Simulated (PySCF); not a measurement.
# C2H8SSi: core binding energies at several levels of theory

How much do the core binding energies of C2H8SSi (`CC[SiH2]S`) depend on the level of theory, and what does each level cost?

The runs use PySCF 2.14.0, with density-fitted response routines of our own; the level of theory stands in each step. All values are computed, except where a source is named. Atoms are numbered from 0 throughout.

### 1 The molecule as given

12 atoms, charge 0, multiplicity 1; geometry from: GFN2-xTB. The atoms were then displaced at random by about 0.01 Å, so the start is not that level's minimum.

Bonds of the start (Å): C0–C1 1.50, C1–Si2 1.89, Si2–S3 2.21, C0–H4 1.11, C0–H5 1.07, C0–H6 1.10, C1–H7 1.10, C1–H8 1.11, Si2–H9 1.46, Si2–H10 1.45, S3–H11 1.32.

### 2 Geometry optimisation at PBE0-D3(BJ)/def2-SVP

The job: settings as JSON, then the geometry in Å.

```
{"job": {"xc": "PBE0", "basis": "def2-SVP", "d3": "d3bj", "grid": 1, "shake": 0.01, "kind": "geom"}, "charge": 0, "multiplicity": 1}
C     -1.614750    -0.533560     0.044760
C     -0.157610    -0.649120     0.359700
Si     0.725310     1.025430     0.305890
S      2.863580     0.732880     0.768310
H     -1.777510    -0.106350    -0.968140
H     -2.136520    -1.470320     0.082110
H     -2.112970     0.155680     0.749030
H      0.316560    -1.333040    -0.356110
H     -0.040970    -1.094820     1.367790
H      0.299650     1.938550     1.368090
H      0.651300     1.626950    -1.006350
H      3.023620    -0.320550    -0.003450
```

The run is started by

```bash
$ OMP_NUM_THREADS=1 python probes_run.py task.json out
```

One launch serves the whole session: the jobs run in the order shown.

Standard output:

```text
step   0  E = -768.10843291  max force = 0.027262
step   1  E = -768.11288113  max force = 0.008281
step   2  E = -768.11378907  max force = 0.003232
step   3  E = -768.11396548  max force = 0.000978
step   4  E = -768.11403399  max force = 0.001199
step   5  E = -768.11412187  max force = 0.001334
step   6  E = -768.11415633  max force = 0.000574
step   7  E = -768.11417148  max force = 0.000409
step   8  E = -768.11417740  max force = 0.000442
optimisation converged
```

It took 30 s on 1 thread of Arm Neoverse V2, shared host; peak memory 0.43 GiB.

Step by step:

```csv
step,energy from step 0 (eV),largest force component (eV/Å)
0,0.0000,1.4019
1,-0.1210,0.4258
2,-0.1457,0.1662
3,-0.1505,0.0503
4,-0.1524,0.0617
5,-0.1548,0.0686
6,-0.1557,0.0295
7,-0.1562,0.0210
8,-0.1563,0.0227
```

Distances of close pairs at the start and the end, largest changes first:

```csv
bond,before (Å),after (Å),change (Å)
Si2–S3,2.207,2.153,-0.054
Si2–H10,1.445,1.497,+0.051
S3–H11,1.316,1.352,+0.036
C0–C1,1.495,1.527,+0.031
Si2–H9,1.464,1.493,+0.029
C0–H5,1.073,1.101,+0.028
C1–Si2,1.894,1.882,-0.012
C0–H4,1.111,1.102,-0.010
```

The end geometry stands in the next job.

```csv
at the end point,value
point group (found at 0.08 Å tolerance),C1
"rotational constants (GHz, main isotopes)","14.027, 1.792, 1.668"
dipole moment (D),1.88
```

### 3 Core-electron binding energies: SCAN, X2C

The job: settings as JSON, then the geometry in Å.

```
{"job": {"kind": "xps"}, "charge": 0, "multiplicity": 1}
C     -1.699943    -0.247694    -0.043648
C     -0.286120    -0.628350     0.388672
Si     0.918612     0.817512     0.369619
S      2.889620     0.252091     1.025253
H     -1.717086     0.160704    -1.066757
H     -2.375505    -1.117326    -0.028380
H     -2.135927     0.515536     0.620469
H      0.122544    -1.416913    -0.267337
H     -0.281100    -1.050828     1.407736
H      0.500055     1.872150     1.340683
H      0.967458     1.413342    -1.002629
H      3.126404    -0.571535    -0.019804
```

With the program's defaults for keys left out, this is: delta-SCF UKS SCAN, pcX-2 on the ionised atom, pcseg-1 elsewhere, spin-free X2C.

Standard output:

```text
ground state, core basis on atom 0 (C), 135 functions
  cycle   1  E = -770.17715973  |g| = 4.66e-01
  cycle   2  E = -770.12658886  |g| = 6.25e-01
  cycle   3  E = -770.23807817  |g| = 4.56e-02
  cycle   4  E = -770.23853194  |g| = 2.38e-02
  cycle   5  E = -770.23869436  |g| = 7.29e-03
  cycle   6  E = -770.23871014  |g| = 1.48e-03
  cycle   7  E = -770.23871064  |g| = 5.42e-04
  cycle   8  E = -770.23870977  |g| = 1.05e-04
  E(ground) = -770.28832411 Eh
hole in C 1s of atom 0
  cycle   1  E = -758.98941443  |g| = 1.50e+00
  cycle   2  E = -757.68350134  |g| = 2.08e+00
  cycle   3  E = -759.43022623  |g| = 4.34e-01
  cycle   4  E = -759.49372062  |g| = 2.92e-01
  cycle   5  E = -759.54663379  |g| = 7.66e-02
  cycle   6  E = -759.54953433  |g| = 1.90e-02
  cycle   7  E = -759.54977177  |g| = 6.22e-03
  cycle   8  E = -759.54980240  |g| = 2.20e-03
  cycle   9  E = -759.54980587  |g| = 1.15e-03
  cycle  10  E = -759.54980717  |g| = 3.66e-04
  E(ion) = -759.59860801 Eh   <S^2> = 0.7685   hole on atom = 1.000   binding energy = 290.882 eV
ground state, core basis on atom 1 (C), 135 functions
  cycle   1  E = -770.23970082  |g| = 5.88e-02
  cycle   2  E = -770.23964652  |g| = 2.50e-02
  cycle   3  E = -770.23969431  |g| = 2.08e-02
  cycle   4  E = -770.23980126  |g| = 1.58e-03
  cycle   5  E = -770.23980134  |g| = 3.32e-04
  E(ground) = -770.28964978 Eh
hole in C 1s of atom 1
  cycle   1  E = -758.99292906  |g| = 1.51e+00
  cycle   2  E = -758.14896519  |g| = 1.91e+00
  cycle   3  E = -759.50125898  |g| = 3.70e-01
  cycle   4  E = -759.54510048  |g| = 1.92e-01
  cycle   5  E = -759.56869669  |g| = 5.54e-02
  cycle   6  E = -759.57046992  |g| = 8.20e-03
  cycle   7  E = -759.57051005  |g| = 4.79e-03
  cycle   8  E = -759.57052565  |g| = 1.51e-03
  cycle   9  E = -759.57052837  |g| = 7.61e-04
  cycle  10  E = -759.57052848  |g| = 2.03e-04
  E(ion) = -759.61917301 Eh   <S^2> = 0.7691   hole on atom = 1.000   binding energy = 290.358 eV
ground state, core basis on atom 2 (Si), 146 functions
  cycle   1  E = -770.33451563  |g| = 2.87e-01
  cycle   2  E = -770.33452021  |g| = 3.99e-02
  cycle   3  E = -770.33440064  |g| = 3.74e-02
  cycle   4  E = -770.33470750  |g| = 8.16e-03
  cycle   5  E = -770.33472843  |g| = 1.19e-03
  cycle   6  E = -770.33472760  |g| = 1.54e-04
  E(ground) = -770.34292752 Eh
hole in Si 1s of atom 2
  cycle   1  E = -701.39429959  |g| = 4.35e+00
  cycle   2  E = -701.26331548  |g| = 2.24e+00
  cycle   3  E = -701.85172201  |g| = 9.32e-01
  cycle   4  E = -702.37476783  |g| = 3.50e-01
  cycle   5  E = -702.45293412  |g| = 9.27e-02
  cycle   6  E = -702.45715492  |g| = 5.13e-02
  cycle   7  E = -702.45871894  |g| = 1.28e-02
  cycle   8  E = -702.45880908  |g| = 3.73e-03
  cycle   9  E = -702.45881710  |g| = 1.09e-03
  cycle  10  E = -702.45881847  |g| = 3.01e-04
  E(ion) = -702.47578485 Eh   <S^2> = 0.7525   hole on atom = 1.000   binding energy = 1846.759 eV
hole in Si 2p of atom 2
  cycle   1  E = -766.05330036  |g| = 1.24e+00
  cycle   2  E = -765.73161584  |g| = 1.25e+00
  cycle   3  E = -766.28707810  |g| = 3.68e-01
  cycle   4  E = -766.37573983  |g| = 1.06e-01
  cycle   5  E = -766.38249553  |g| = 4.03e-02
  cycle   6  E = -766.38350108  |g| = 1.22e-02
  cycle   7  E = -766.38358034  |g| = 3.61e-03
  cycle   8  E = -766.38358722  |g| = 9.64e-04
  cycle   9  E = -766.38358648  |g| = 3.24e-04
  E(ion) = -766.40420735 Eh   <S^2> = 0.7525   hole on atom = 1.002   binding energy = 107.178 eV
  2p3/2 = 106.932 eV   2p1/2 = 107.557 eV
ground state, core basis on atom 3 (S), 146 functions
  cycle   1  E = -770.38463278  |g| = 4.06e-01
  cycle   2  E = -770.38454521  |g| = 4.32e-02
  cycle   3  E = -770.38414612  |g| = 5.56e-02
  cycle   4  E = -770.38511672  |g| = 5.62e-03
  cycle   5  E = -770.38511856  |g| = 2.22e-03
  cycle   6  E = -770.38512027  |g| = 2.62e-04
  E(ground) = -770.42106732 Eh
hole in S 1s of atom 3
  cycle   1  E = -678.15132218  |g| = 5.08e+00
  cycle   2  E = -676.85370893  |g| = 2.48e+00
  cycle   3  E = -669.48991076  |g| = 3.01e+00
  cycle   4  E = -679.31778077  |g| = 3.02e-01
  cycle   5  E = -679.35491392  |g| = 1.36e-01
  cycle   6  E = -679.36331875  |g| = 5.85e-02
  cycle   7  E = -679.36514478  |g| = 1.07e-02
  cycle   8  E = -679.36520536  |g| = 4.17e-03
  cycle   9  E = -679.36521417  |g| = 1.09e-03
  cycle  10  E = -679.36521498  |g| = 3.13e-04
  E(ion) = -679.39269864 Eh   <S^2> = 0.7514   hole on atom = 1.000   binding energy = 2477.008 eV
hole in S 2p of atom 3
  cycle   1  E = -763.71021747  |g| = 1.52e+00
  cycle   2  E = -762.42497839  |g| = 1.69e+00
  cycle   3  E = -763.87404434  |g| = 6.28e-01
  cycle   4  E = -764.13550832  |g| = 1.65e-01
  cycle   5  E = -764.14692287  |g| = 7.88e-02
  cycle   6  E = -764.15019868  |g| = 2.26e-02
  cycle   7  E = -764.15046858  |g| = 8.11e-03
  cycle   8  E = -764.15050078  |g| = 2.01e-03
  cycle   9  E = -764.15050438  |g| = 5.20e-04
  cycle  10  E = -764.15050507  |g| = 2.42e-04
  E(ion) = -764.19303736 Eh   <S^2> = 0.7529   hole on atom = 1.001   binding energy = 169.473 eV
  2p3/2 = 169.215 eV   2p1/2 = 170.460 eV
```

Run time: 27 s. Hardware: 1 thread of Arm Neoverse V2, shared host; peak memory 0.48 GiB.

Binding energies by hole, beside the orbital energy of the ground state; the difference holds orbital relaxation and, for a density functional, its self-interaction error:

```csv
hole,stands for,environment,ΔSCF (eV; 2p as the shell's mean),−ε (eV),⟨S²⟩
C1s on C0,C0,methyl carbon,290.88,273.8,0.768
C1s on C1,C1,sp3 CH2 bonded to Si,290.36,273.7,0.769
Si1s on Si2,Si2,"silicon bonded to C, S, 2 H",1846.76,1793.8,0.752
Si2p on Si2,Si2,"silicon bonded to C, S, 2 H",107.14,96.5,0.752
S1s on S3,S3,"sulfur bonded to Si, H",2477.01,2414.8,0.751
S2p on S3,S3,"sulfur bonded to Si, H",169.63,157.9,0.753
```

With the spin-orbit splitting: Si2 2p3/2 106.93, 2p1/2 107.56 eV; S3 2p3/2 169.22, 2p1/2 170.46 eV. The table gives each 2p level as the mean over the whole 2p shell (two parts 2p3/2, one part 2p1/2), which differs a little from the single hole in the log.

### 4 X-ray photoelectron lines: B3LYP, X2C

Same as in step 3 but for these lines:

```diff
@@ -1,2 +1,2 @@
-{"job": {"kind": "xps"}, "charge": 0, "multiplicity": 1}
+{"job": {"kind": "xps", "xc": "B3LYP"}, "charge": 0, "multiplicity": 1}
 C     -1.699943    -0.247694    -0.043648
```

With the program's defaults for keys left out, this is: delta-SCF UKS B3LYP, pcX-2 on the ionised atom, pcseg-1 elsewhere, spin-free X2C.

Standard output:

```text
ground state, core basis on atom 0 (C), 135 functions
  cycle   1  E = -770.27194680  |g| = 3.92e-01
  cycle   2  E = -770.25333388  |g| = 4.75e-01
  cycle   3  E = -770.31611198  |g| = 3.53e-02
  cycle   4  E = -770.31636292  |g| = 1.90e-02
  cycle   5  E = -770.31647678  |g| = 3.38e-03
  cycle   6  E = -770.31648145  |g| = 7.74e-04
  cycle   7  E = -770.31647989  |g| = 1.65e-04
  E(ground) = -770.31634789 Eh
hole in C 1s of atom 0
  cycle   1  E = -759.07061197  |g| = 1.51e+00
  cycle   2  E = -758.51329388  |g| = 1.75e+00
  cycle   3  E = -759.58814811  |g| = 2.73e-01
  cycle   4  E = -759.61705834  |g| = 9.51e-02
  cycle   5  E = -759.62237498  |g| = 3.02e-02
  cycle   6  E = -759.62290272  |g| = 5.11e-03
  cycle   7  E = -759.62292073  |g| = 1.83e-03
  cycle   8  E = -759.62292358  |g| = 7.56e-04
  cycle   9  E = -759.62292565  |g| = 3.29e-04
  E(ion) = -759.62280358 Eh   <S^2> = 0.7600   hole on atom = 1.000   binding energy = 290.986 eV
ground state, core basis on atom 1 (C), 135 functions
  cycle   1  E = -770.31705765  |g| = 4.17e-02
  cycle   2  E = -770.31703627  |g| = 1.53e-02
  cycle   3  E = -770.31703754  |g| = 1.49e-02
  cycle   4  E = -770.31709486  |g| = 6.04e-04
  cycle   5  E = -770.31709336  |g| = 1.56e-04
  E(ground) = -770.31701444 Eh
hole in C 1s of atom 1
  cycle   1  E = -759.07580085  |g| = 1.52e+00
  cycle   2  E = -758.44571583  |g| = 1.81e+00
  cycle   3  E = -759.60750349  |g| = 2.82e-01
  cycle   4  E = -759.63840900  |g| = 9.85e-02
  cycle   5  E = -759.64447850  |g| = 2.78e-02
  cycle   6  E = -759.64497820  |g| = 3.29e-03
  cycle   7  E = -759.64498584  |g| = 1.65e-03
  cycle   8  E = -759.64498780  |g| = 6.93e-04
  cycle   9  E = -759.64498916  |g| = 2.31e-04
  E(ion) = -759.64485321 Eh   <S^2> = 0.7602   hole on atom = 1.000   binding energy = 290.404 eV
ground state, core basis on atom 2 (Si), 146 functions
  cycle   1  E = -770.38429035  |g| = 1.64e-01
  cycle   2  E = -770.38434501  |g| = 3.93e-02
  cycle   3  E = -770.38439491  |g| = 2.60e-02
  cycle   4  E = -770.38453126  |g| = 5.06e-03
  cycle   5  E = -770.38453640  |g| = 6.55e-04
  cycle   6  E = -770.38453744  |g| = 9.47e-05
  E(ground) = -770.38462034 Eh
hole in Si 1s of atom 2
  cycle   1  E = -701.48202477  |g| = 4.39e+00
  cycle   2  E = -701.60251902  |g| = 2.12e+00
  cycle   3  E = -702.19197702  |g| = 7.68e-01
  cycle   4  E = -702.51100844  |g| = 2.87e-01
  cycle   5  E = -702.56538966  |g| = 5.28e-02
  cycle   6  E = -702.56683443  |g| = 2.53e-02
  cycle   7  E = -702.56720654  |g| = 5.75e-03
  cycle   8  E = -702.56722435  |g| = 1.07e-03
  cycle   9  E = -702.56722477  |g| = 2.61e-04
  E(ion) = -702.56729132 Eh   <S^2> = 0.7519   hole on atom = 1.000   binding energy = 1845.404 eV
hole in Si 2p of atom 2
  cycle   1  E = -766.11074242  |g| = 1.23e+00
  cycle   2  E = -765.96479597  |g| = 1.12e+00
  cycle   3  E = -766.39746257  |g| = 2.64e-01
  cycle   4  E = -766.44269532  |g| = 7.32e-02
  cycle   5  E = -766.44607738  |g| = 2.22e-02
  cycle   6  E = -766.44638145  |g| = 5.27e-03
  cycle   7  E = -766.44639706  |g| = 1.22e-03
  cycle   8  E = -766.44639785  |g| = 4.26e-04
  E(ion) = -766.44644977 Eh   <S^2> = 0.7528   hole on atom = 1.002   binding energy = 107.163 eV
  2p3/2 = 106.912 eV   2p1/2 = 107.533 eV
ground state, core basis on atom 3 (S), 146 functions
  cycle   1  E = -770.45051477  |g| = 2.23e-01
  cycle   2  E = -770.45066213  |g| = 3.69e-02
  cycle   3  E = -770.45072604  |g| = 2.07e-02
  cycle   4  E = -770.45081143  |g| = 3.92e-03
  cycle   5  E = -770.45081544  |g| = 8.42e-04
  cycle   6  E = -770.45081407  |g| = 1.03e-04
  E(ground) = -770.45099867 Eh
hole in S 1s of atom 3
  cycle   1  E = -678.29913450  |g| = 5.14e+00
  cycle   2  E = -678.58352834  |g| = 2.18e+00
  cycle   3  E = -679.15838309  |g| = 8.16e-01
  cycle   4  E = -679.46154083  |g| = 2.66e-01
  cycle   5  E = -679.49574984  |g| = 9.17e-02
  cycle   6  E = -679.49992600  |g| = 1.65e-02
  cycle   7  E = -679.50006790  |g| = 6.04e-03
  cycle   8  E = -679.50008687  |g| = 6.04e-04
  cycle   9  E = -679.50008758  |g| = 2.42e-04
  E(ion) = -679.50031415 Eh   <S^2> = 0.7515   hole on atom = 1.000   binding energy = 2474.894 eV
hole in S 2p of atom 3
  cycle   1  E = -763.80471538  |g| = 1.52e+00
  cycle   2  E = -763.82892064  |g| = 1.16e+00
  cycle   3  E = -764.21252557  |g| = 1.81e-01
  cycle   4  E = -764.22656328  |g| = 1.01e-01
  cycle   5  E = -764.23180739  |g| = 2.54e-02
  cycle   6  E = -764.23214685  |g| = 3.58e-03
  cycle   7  E = -764.23215431  |g| = 6.61e-04
  cycle   8  E = -764.23215417  |g| = 2.20e-04
  E(ion) = -764.23240271 Eh   <S^2> = 0.7518   hole on atom = 1.001   binding energy = 169.217 eV
  2p3/2 = 168.914 eV   2p1/2 = 170.143 eV
```

Wall time 31 s (1 thread of Arm Neoverse V2, shared host); peak memory 0.54 GiB.

Binding energies by hole, beside the orbital energy of the ground state; the difference holds orbital relaxation and, for a density functional, its self-interaction error:

```csv
hole,stands for,environment,ΔSCF (eV; 2p as the shell's mean),−ε (eV),⟨S²⟩
C1s on C0,C0,methyl carbon,290.99,277.1,0.760
C1s on C1,C1,sp3 CH2 bonded to Si,290.40,277.0,0.760
Si1s on Si2,Si2,"silicon bonded to C, S, 2 H",1845.40,1803.3,0.752
Si2p on Si2,Si2,"silicon bonded to C, S, 2 H",107.12,99.2,0.753
S1s on S3,S3,"sulfur bonded to Si, H",2474.89,2425.0,0.751
S2p on S3,S3,"sulfur bonded to Si, H",169.32,160.2,0.752
```

With the spin-orbit splitting: Si2 2p3/2 106.91, 2p1/2 107.53 eV; S3 2p3/2 168.91, 2p1/2 170.14 eV. The table gives each 2p level as the mean over the whole 2p shell (two parts 2p3/2, one part 2p1/2), which differs a little from the single hole in the log.

### 5 Core holes by ΔSCF: PBE0, X2C

Same as in step 4 but for these lines:

```diff
@@ -1,2 +1,2 @@
-{"job": {"kind": "xps", "xc": "B3LYP"}, "charge": 0, "multiplicity": 1}
+{"job": {"kind": "xps", "xc": "PBE0"}, "charge": 0, "multiplicity": 1}
 C     -1.699943    -0.247694    -0.043648
```

With the program's defaults for keys left out, this is: delta-SCF UKS PBE0, pcX-2 on the ionised atom, pcseg-1 elsewhere, spin-free X2C.

Standard output:

```text
ground state, core basis on atom 0 (C), 135 functions
  cycle   1  E = -769.86907281  |g| = 3.41e-01
  cycle   2  E = -769.86406526  |g| = 3.75e-01
  cycle   3  E = -769.90335031  |g| = 2.83e-02
  cycle   4  E = -769.90350531  |g| = 1.51e-02
  cycle   5  E = -769.90357644  |g| = 2.63e-03
  cycle   6  E = -769.90358005  |g| = 6.13e-04
  cycle   7  E = -769.90357954  |g| = 1.33e-04
  E(ground) = -769.90342165 Eh
hole in C 1s of atom 0
  cycle   1  E = -758.67905958  |g| = 1.51e+00
  cycle   2  E = -758.31209891  |g| = 1.59e+00
  cycle   3  E = -759.20280283  |g| = 2.50e-01
  cycle   4  E = -759.22821090  |g| = 5.94e-02
  cycle   5  E = -759.23016247  |g| = 2.21e-02
  cycle   6  E = -759.23046454  |g| = 4.14e-03
  cycle   7  E = -759.23047770  |g| = 1.78e-03
  cycle   8  E = -759.23048099  |g| = 7.17e-04
  cycle   9  E = -759.23048204  |g| = 2.74e-04
  E(ion) = -759.23033593 Eh   <S^2> = 0.7631   hole on atom = 1.000   binding energy = 290.429 eV
ground state, core basis on atom 1 (C), 135 functions
  cycle   1  E = -769.90471852  |g| = 5.79e-02
  cycle   2  E = -769.90470885  |g| = 1.33e-02
  cycle   3  E = -769.90470397  |g| = 1.41e-02
  cycle   4  E = -769.90475525  |g| = 6.69e-04
  cycle   5  E = -769.90475503  |g| = 1.30e-04
  E(ground) = -769.90464586 Eh
hole in C 1s of atom 1
  cycle   1  E = -758.68195574  |g| = 1.52e+00
  cycle   2  E = -758.20486149  |g| = 1.68e+00
  cycle   3  E = -759.21692300  |g| = 2.69e-01
  cycle   4  E = -759.24638075  |g| = 7.95e-02
  cycle   5  E = -759.25023352  |g| = 2.33e-02
  cycle   6  E = -759.25058758  |g| = 3.05e-03
  cycle   7  E = -759.25059635  |g| = 1.55e-03
  cycle   8  E = -759.25059805  |g| = 7.10e-04
  cycle   9  E = -759.25059876  |g| = 2.24e-04
  E(ion) = -759.25044234 Eh   <S^2> = 0.7635   hole on atom = 1.000   binding energy = 289.916 eV
ground state, core basis on atom 2 (Si), 146 functions
  cycle   1  E = -769.97108296  |g| = 2.09e-01
  cycle   2  E = -769.97110565  |g| = 3.26e-02
  cycle   3  E = -769.97109617  |g| = 2.84e-02
  cycle   4  E = -769.97128188  |g| = 3.83e-03
  cycle   5  E = -769.97128469  |g| = 5.58e-04
  cycle   6  E = -769.97128538  |g| = 6.42e-05
  E(ground) = -769.97128883 Eh
hole in Si 1s of atom 2
  cycle   1  E = -701.09978454  |g| = 4.39e+00
  cycle   2  E = -701.37287593  |g| = 1.97e+00
  cycle   3  E = -701.89640625  |g| = 6.78e-01
  cycle   4  E = -702.14522286  |g| = 2.40e-01
  cycle   5  E = -702.18336231  |g| = 3.86e-02
  cycle   6  E = -702.18413485  |g| = 1.78e-02
  cycle   7  E = -702.18431813  |g| = 3.95e-03
  cycle   8  E = -702.18432628  |g| = 7.44e-04
  cycle   9  E = -702.18432729  |g| = 2.21e-04
  E(ion) = -702.18431516 Eh   <S^2> = 0.7520   hole on atom = 1.000   binding energy = 1844.578 eV
hole in Si 2p of atom 2
  cycle   1  E = -765.71051442  |g| = 1.23e+00
  cycle   2  E = -765.64054552  |g| = 1.03e+00
  cycle   3  E = -766.00546450  |g| = 2.39e-01
  cycle   4  E = -766.04244103  |g| = 6.06e-02
  cycle   5  E = -766.04479141  |g| = 1.70e-02
  cycle   6  E = -766.04497030  |g| = 4.12e-03
  cycle   7  E = -766.04497891  |g| = 1.08e-03
  cycle   8  E = -766.04498081  |g| = 4.13e-04
  E(ion) = -766.04494980 Eh   <S^2> = 0.7535   hole on atom = 1.002   binding energy = 106.841 eV
  2p3/2 = 106.592 eV   2p1/2 = 107.210 eV
ground state, core basis on atom 3 (S), 146 functions
  cycle   1  E = -770.03855205  |g| = 2.77e-01
  cycle   2  E = -770.03866949  |g| = 2.70e-02
  cycle   3  E = -770.03869928  |g| = 1.56e-02
  cycle   4  E = -770.03874466  |g| = 2.69e-03
  cycle   5  E = -770.03874761  |g| = 5.99e-04
  cycle   6  E = -770.03874862  |g| = 5.93e-05
  E(ground) = -770.03895865 Eh
hole in S 1s of atom 3
  cycle   1  E = -677.90999844  |g| = 5.13e+00
  cycle   2  E = -678.46142002  |g| = 1.98e+00
  cycle   3  E = -678.94862461  |g| = 5.94e-01
  cycle   4  E = -679.09064584  |g| = 1.96e-01
  cycle   5  E = -679.10989952  |g| = 5.70e-02
  cycle   6  E = -679.11151802  |g| = 8.85e-03
  cycle   7  E = -679.11155661  |g| = 3.35e-03
  cycle   8  E = -679.11156279  |g| = 2.38e-04
  E(ion) = -679.11179020 Eh   <S^2> = 0.7515   hole on atom = 1.000   binding energy = 2474.254 eV
hole in S 2p of atom 3
  cycle   1  E = -763.39943966  |g| = 1.51e+00
  cycle   2  E = -763.50166244  |g| = 1.07e+00
  cycle   3  E = -763.81435596  |g| = 1.47e-01
  cycle   4  E = -763.82350129  |g| = 8.09e-02
  cycle   5  E = -763.82688373  |g| = 1.88e-02
  cycle   6  E = -763.82706970  |g| = 2.79e-03
  cycle   7  E = -763.82707361  |g| = 5.77e-04
  cycle   8  E = -763.82707368  |g| = 1.61e-04
  E(ion) = -763.82731919 Eh   <S^2> = 0.7521   hole on atom = 1.001   binding energy = 169.027 eV
  2p3/2 = 168.723 eV   2p1/2 = 169.947 eV
```

It took 30 s on 1 thread of Arm Neoverse V2, shared host; peak memory 0.54 GiB.

The holes in one table. −ε is the ground-state orbital energy:

```csv
hole,stands for,environment,ΔSCF (eV; 2p as the shell's mean),−ε (eV),⟨S²⟩
C1s on C0,C0,methyl carbon,290.43,278.5,0.763
C1s on C1,C1,sp3 CH2 bonded to Si,289.92,278.4,0.764
Si1s on Si2,Si2,"silicon bonded to C, S, 2 H",1844.58,1807.1,0.752
Si2p on Si2,Si2,"silicon bonded to C, S, 2 H",106.80,99.9,0.754
S1s on S3,S3,"sulfur bonded to Si, H",2474.25,2429.6,0.752
S2p on S3,S3,"sulfur bonded to Si, H",169.13,161.3,0.752
```

With the spin-orbit splitting: Si2 2p3/2 106.59, 2p1/2 107.21 eV; S3 2p3/2 168.72, 2p1/2 169.95 eV. The table gives each 2p level as the mean over the whole 2p shell (two parts 2p3/2, one part 2p1/2), which differs a little from the single hole in the log.

[end of part 1 of 3]
